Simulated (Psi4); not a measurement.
**CH4BFO2 (SMILES COB(O)F): HF/def2-QZVPD (density fitting, sweep point 6)**

Aim: the vertical ionisation energy of CH4BFO2 at HF/def2-QZVPD (density fitting, sweep point 6), from 2 runs. 

The calculation is run with Psi4 1.11.

## 1. The molecule

CH4BFO2 has 9 atoms, charge 0, and is taken as a singlet. As SMILES, `COB(O)F`. The coordinates come from a PBE0-D4/def2-TZVP relaxation. This is one conformer, not always the lowest.

Bond lengths: C1–O2 1.414 Å, O2–B3 1.344 Å, B3–O4 1.361 Å, B3–F5 1.336 Å, C1–H6 1.092 Å, C1–H7 1.091 Å, C1–H8 1.092 Å, O4–H9 0.959 Å. Some angles: C1–O2–B3 122.2°, O2–B3–O4 122.7°, O2–B3–F5 117.4°, O4–B3–F5 119.9°, O2–C1–H6 108.8°, O2–C1–H7 111.8°, O2–C1–H8 108.7°, B3–O4–H9 112.6°, H6–C1–H7 109.3°, H6–C1–H8 108.7°.

## 2. The energy at HF/def2-QZVPD (density fitting, sweep point 6)

ch4bfo2.inp

```
memory 1600 MB

molecule geom {
  0 1
  C     -1.22699917     0.92842245    -2.05205360
  O     -0.92029662     1.30315514     0.57561058
  B      0.60546825    -0.16081569     1.98326757
  O      1.96607106    -2.10572182     0.99153930
  F      0.75872504     0.35470159     4.45087194
  H     -3.21536900     0.53894989    -2.44039232
  H     -0.07691185    -0.63816051    -2.74237055
  H     -0.68615956     2.65884466    -3.03603399
  H      2.96252365    -2.96705899     2.23743573
  units bohr
  symmetry c1
}

set {
  basis def2-QZVPD
  puream true
  scf_type df
}

energy("hf")
```

Started as:

```sh
psi4 ch4bfo2.inp ch4bfo2.out -n 1
```

ch4bfo2.out:

```text
[...]
  Running in c1 symmetry.
[...]
  Nuclear repulsion =  174.221103798893495
[...]
  Multiplicity = 1
[...]
  Nalpha       = 20
  Nbeta        = 20
[...]
    Number of basis functions: 456
[...]
   @DF-RHF iter   1:  -314.21683184807932   -1.11202e+00   1.38954e-03 ADIIS/DIIS
[...]
   @DF-RHF iter   7:  -314.37154742515526   -7.11086e-07   5.83654e-07 DIIS
[...]
    Orbital Energies [Eh]
    ---------------------
    Doubly Occupied:
       1A    -26.288401     2A    -20.582599     3A    -20.568945
       4A    -11.281283     5A     -7.690129     6A     -1.606758
       7A     -1.400286     8A     -1.369481     9A     -0.950511
      10A     -0.787997    11A     -0.759559    12A     -0.717301
      13A     -0.685490    14A     -0.646644    15A     -0.634248
      16A     -0.612732    17A     -0.579472    18A     -0.551951
      19A     -0.504055    20A     -0.472729
[...]
  @DF-RHF Final Energy:  -314.37154742515526
   => Energetics <=
    Nuclear Repulsion Energy =            174.2211037988934947
    One-Electron Energy =                -779.8043402694536326
    Two-Electron Energy =                 291.2116890454048530
    Total Energy =                       -314.3715474251552564
[...]
 Multipole Moments:
 ------------------------------------------------------------------------------------
     Multipole            Electronic (a.u.)      Nuclear  (a.u.)        Total (a.u.)
 ------------------------------------------------------------------------------------
 L = 1.  Multiply by 2.5417464519 to convert [e a0] to [Debye]
 Dipole X            :          1.7206421           -1.4642665            0.2563756
 Dipole Y            :         -0.1199838           -0.3362175           -0.4562014
 Dipole Z            :          6.9562480           -7.4593349           -0.5030869
 Magnitude           :                                                    0.7259095
[...]
```

It took 16 s on 1 thread of Intel Xeon Platinum 8259CL at 2.50GHz (Skylake/Cascade Lake), shared host; peak memory 1.1 GiB.

## 3. The doublet cation at the same level

input.inp

```
memory 1600 MB

molecule {
  1 2
  C     -1.22699917     0.92842245    -2.05205360
  O     -0.92029662     1.30315514     0.57561058
  B      0.60546825    -0.16081569     1.98326757
  O      1.96607106    -2.10572182     0.99153930
  F      0.75872504     0.35470159     4.45087194
  H     -3.21536900     0.53894989    -2.44039232
  H     -0.07691185    -0.63816051    -2.74237055
  H     -0.68615956     2.65884466    -3.03603399
  H      2.96252365    -2.96705899     2.23743573
  units bohr
  symmetry c1
}

set reference uhf
set puream true
set scf_type df
set maxiter 100

E, wfn = energy('hf/def2-QZVPD', return_wfn=True)
print_variables()
```

Started as:

```sh
psi4 -n 1 input.inp input.out
```

input.out:

```text
[...]
  Running in c1 symmetry.
[...]
  Nuclear repulsion =  174.221103798893495
[...]
  Multiplicity = 2
[...]
  Nalpha       = 20
  Nbeta        = 19
[...]
    Number of basis functions: 456
[...]
   @DF-UHF iter   1:  -313.80793768094622   -7.03129e-01   1.25225e-03 ADIIS/DIIS
[...]
   @DF-UHF iter  12:  -313.98435787327287   -1.59188e-07   2.14087e-07 DIIS
[...]
   @S^2 Observed:                7.634019591E-01
[...]
    Orbital Energies [Eh]
    ---------------------
    Alpha Occupied:
       1A    -26.511074     2A    -21.022762     3A    -20.811272
       4A    -11.548958     5A     -7.968041     6A     -1.843745
       7A     -1.811689     8A     -1.607825     9A     -1.268948
      10A     -1.085909    11A     -1.085782    12A     -1.016529
      13A     -0.977497    14A     -0.935602    15A     -0.886990
      16A     -0.882834    17A     -0.822274    18A     -0.819297
      19A     -0.790131    20A     -0.771258
    Alpha Virtual:
      21A     -0.105975    22A     -0.075350    23A     -0.070794
      24A     -0.065434    25A     -0.039689    26A     -0.026048
[...]
  @DF-UHF Final Energy:  -313.98435787327287
   => Energetics <=
    Nuclear Repulsion Energy =            174.2211037988934947
    One-Electron Energy =                -768.8465826396318334
    Two-Electron Energy =                 280.6411209674654401
    Total Energy =                       -313.9843578732728702
  UHF NO Occupations:
  HONO-2 :   18  A 1.9980420
  HONO-1 :   19  A 1.9969866
[...]
 Multipole Moments:
 ------------------------------------------------------------------------------------
     Multipole            Electronic (a.u.)      Nuclear  (a.u.)        Total (a.u.)
 ------------------------------------------------------------------------------------
 L = 1.  Multiply by 2.5417464519 to convert [e a0] to [Debye]
 Dipole X            :          0.9017292           -1.4642665           -0.5625373
 Dipole Y            :          0.5287035           -0.3362175            0.1924859
 Dipole Z            :          5.7291116           -7.4593349           -1.7302234
 Magnitude           :                                                    1.8295278
[...]
```

Run time: 23 s. Hardware: 1 thread of Intel Xeon Platinum 8259CL at 2.50GHz (Skylake/Cascade Lake), shared host; peak memory 1.1 GiB.

## 4. Outcome

Level: HF/def2-QZVPD (density fitting, sweep point 6).

| quantity | value |
| --- | --- |
| singlet CH4BFO2: total energy | -314.37155 Eh |
| singlet CH4BFO2: dipole moment | 1.85 D |
| singlet CH4BFO2: HOMO energy | -12.86 eV |
| singlet CH4BFO2: LUMO energy | 1.08 eV |
| singlet CH4BFO2: HOMO–LUMO gap | 13.94 eV |
| doublet cation: total energy | -313.98436 Eh |
| doublet cation: HOMO energy (highest over α and β) | -20.40 eV |
| doublet cation: LUMO energy (lowest over α and β) | -8.30 eV |
| doublet cation: ⟨S²⟩ | 0.763 |
| vertical ionisation energy (to the doublet cation) | 10.536 eV |

In words: The vertical ionisation energy comes to 10.54 eV (243 kcal/mol). −ε(HOMO) before ionisation, 12.86 eV, is 2.33 eV above this ionisation energy.
